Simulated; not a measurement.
# U-r2SCAN/def2-SVP (core potential) run of InSiH3OF (SMILES [F][In][O][SiH3])

Aim: the vertical doublet–quartet gap of InSiH3OF at U-r2SCAN/def2-SVP (core potential), from 2 runs. 

Program for the calculation: unnamed code.

99 further runs of the same task are left out: 99 set aside as unsound or not needed. Runs told in other sessions of the task aren't counted.

## (1) The system as given

The species is InSiH3OF (7 atoms), meant as a doublet with charge 0. SMILES: `[F][In][O][SiH3]`. The coordinates come from a PBE0-D4/def2-TZVP relaxation. This is one conformer, not always the lowest.

Bond lengths: F1–In2 1.963 Å, In2–O3 1.987 Å, O3–Si4 1.637 Å, Si4–H5 1.488 Å, Si4–H6 1.490 Å, Si4–H7 1.490 Å. Angles: F1–In2–O3 115.7°, In2–O3–Si4 134.9°, O3–Si4–H5 108.3°, O3–Si4–H6 111.6°, O3–Si4–H7 111.5°, H5–Si4–H6 108.7°, H5–Si4–H7 108.7°, H6–Si4–H7 107.9°.

## (2) A single-point energy at U-r2SCAN/def2-SVP (core potential)

File run.yaml:

```yaml
crystal:
  periodic: [false, false, false]
  atoms:
    - symbol: F
      position_ang: [-0.133500, -2.447500, 1.820600]
    - symbol: In
      position_ang: [-0.761200, -2.248400, -0.028200]
    - symbol: O
      position_ang: [-0.475400, -0.461700, -0.849100]
    - symbol: Si
      position_ang: [0.186800, 0.948700, -0.346200]
    - symbol: H
      position_ang: [0.075900, 1.937000, -1.452700]
    - symbol: H
      position_ang: [-0.518200, 1.488800, 0.850500]
    - symbol: H
      position_ang: [1.625500, 0.783000, 0.005100]
basis:
  gaussian:
    orbitals: def2-SVP
magnetization:
  spin_polarized: true
  initial_magnetization: 1
hamiltonian:
  xc: r2scan
accuracy: high
output: {orbitals: {seedname: orbitals}}
```

Command:

```sh
$ dft run run.yaml --threads 1 --pin off --max-ram 3480MiB --events-out events.jsonl --progress --plain --runs-dir runs
```

Output:

```text
Warning: RAYON_NUM_THREADS=1 ignored (pool sized by the plan → 1); use --threads N
Functional definition: r2SCAN
  name "r2SCAN"
  parameter k0 = 0.174
  parameter k1 = 0.065
  parameter a1 = 4.9479
  exchange = r2scan_x(k0 = k0, k1 = k1, a1 = a1)
  correlation = r2scan_c
1966 factors; integrals over basis functions are off by at most 6.7e-9 eV
mean field evaluation 1: about -17849.0310 eV, gradient 4.9e1 eV
mean field evaluation 2: about -17748.0319 eV, gradient 1.4e2 eV
mean field evaluation 4: about -17856.2838 eV, gradient 2.2e1 eV
mean field evaluation 8: about -17858.1308 eV, gradient 1.6e-1 eV
mean field evaluation 16: about -17858.1310 eV, gradient 1.1e-4 eV
mean field -17858.13095769 eV, -656.2742080192 hartree, gradient 4.3e-8 eV, S^2 0.753753; 0 other end points of the search recorded, 0 dependent functions left out
reference -17858.13096429 eV, -656.2742082617 hartree; 28, 27 occupied and 59, 60 virtual orbitals, 1966 factors
Total energy: -17858.13096429 eV, -656.2742082617 hartree
```

Wall time 13 s (1 thread of Intel Xeon 6975P-C (Granite Rapids), shared host); peak memory 0.49 GiB.

## (3) The quartet

File job.yaml:

```yaml
crystal:
  periodic: [false, false, false]
  atoms:
    - {symbol: F, position_ang: [-0.133500, -2.447500, 1.820600]}
    - {symbol: In, position_ang: [-0.761200, -2.248400, -0.028200]}
    - {symbol: O, position_ang: [-0.475400, -0.461700, -0.849100]}
    - {symbol: Si, position_ang: [0.186800, 0.948700, -0.346200]}
    - {symbol: H, position_ang: [0.075900, 1.937000, -1.452700]}
    - {symbol: H, position_ang: [-0.518200, 1.488800, 0.850500]}
    - {symbol: H, position_ang: [1.625500, 0.783000, 0.005100]}
basis:
  gaussian: {orbitals: def2-SVP}
magnetization: {spin_polarized: true, initial_magnetization: 3}
hamiltonian: {xc: {name: r2SCAN}}
accuracy: high
output: {orbitals: {seedname: orbitals}}
```

Command:

```sh
$ dft run job.yaml --threads 1 --pin off --max-ram 3480MiB --events-out events.jsonl --progress --plain --runs-dir runs
```

Output:

```text
Warning: RAYON_NUM_THREADS=1 ignored (pool sized by the plan → 1); use --threads N
[... 7 set-up lines as earlier in the session ...]
1966 factors; integrals over basis functions are off by at most 6.7e-9 eV
mean field evaluation 1: about -17843.0363 eV, gradient 4.7e1 eV
mean field evaluation 2: about -17760.9919 eV, gradient 1.4e2 eV
mean field evaluation 4: about -17835.7185 eV, gradient 4.4e1 eV
mean field evaluation 8: about -17852.4990 eV, gradient 7.8e0 eV
mean field evaluation 16: about -17852.8578 eV, gradient 6.3e-3 eV
mean field evaluation 32: about -17849.7511 eV, gradient 2.2e1 eV
mean field evaluation 64: about -17851.2949 eV, gradient 4.4e0 eV
mean field evaluation 96: about -17852.8539 eV, gradient 3.8e-1 eV
mean field -17852.85778596 eV, -656.0804225326 hartree, gradient 2.7e-8 eV, S^2 3.759347; 8 other end points of the search recorded, 0 dependent functions left out
reference -17852.85779280 eV, -656.0804227837 hartree; 29, 26 occupied and 58, 61 virtual orbitals, 1966 factors
Total energy: -17852.85779280 eV, -656.0804227837 hartree
```

Run time: 59 s. Hardware: 1 thread of Intel Xeon 6975P-C (Granite Rapids), shared host; peak memory 0.53 GiB.

## (4) Results

At U-r2SCAN/def2-SVP (core potential):

```
                                        quantity          value
                           doublet: total energy  -656.27421 Eh
     doublet: HOMO energy (highest over α and β)       -6.66 eV
      doublet: LUMO energy (lowest over α and β)       -4.99 eV
                                   doublet: ⟨S²⟩          0.754
                           quartet: total energy  -656.08042 Eh
     quartet: HOMO energy (highest over α and β)       -2.59 eV
                                   quartet: ⟨S²⟩          3.759
vertical energy of the quartet above the doublet       5.273 eV
```

In words: At this shape the quartet lies 5.27 eV (122 kcal/mol) above the doublet.
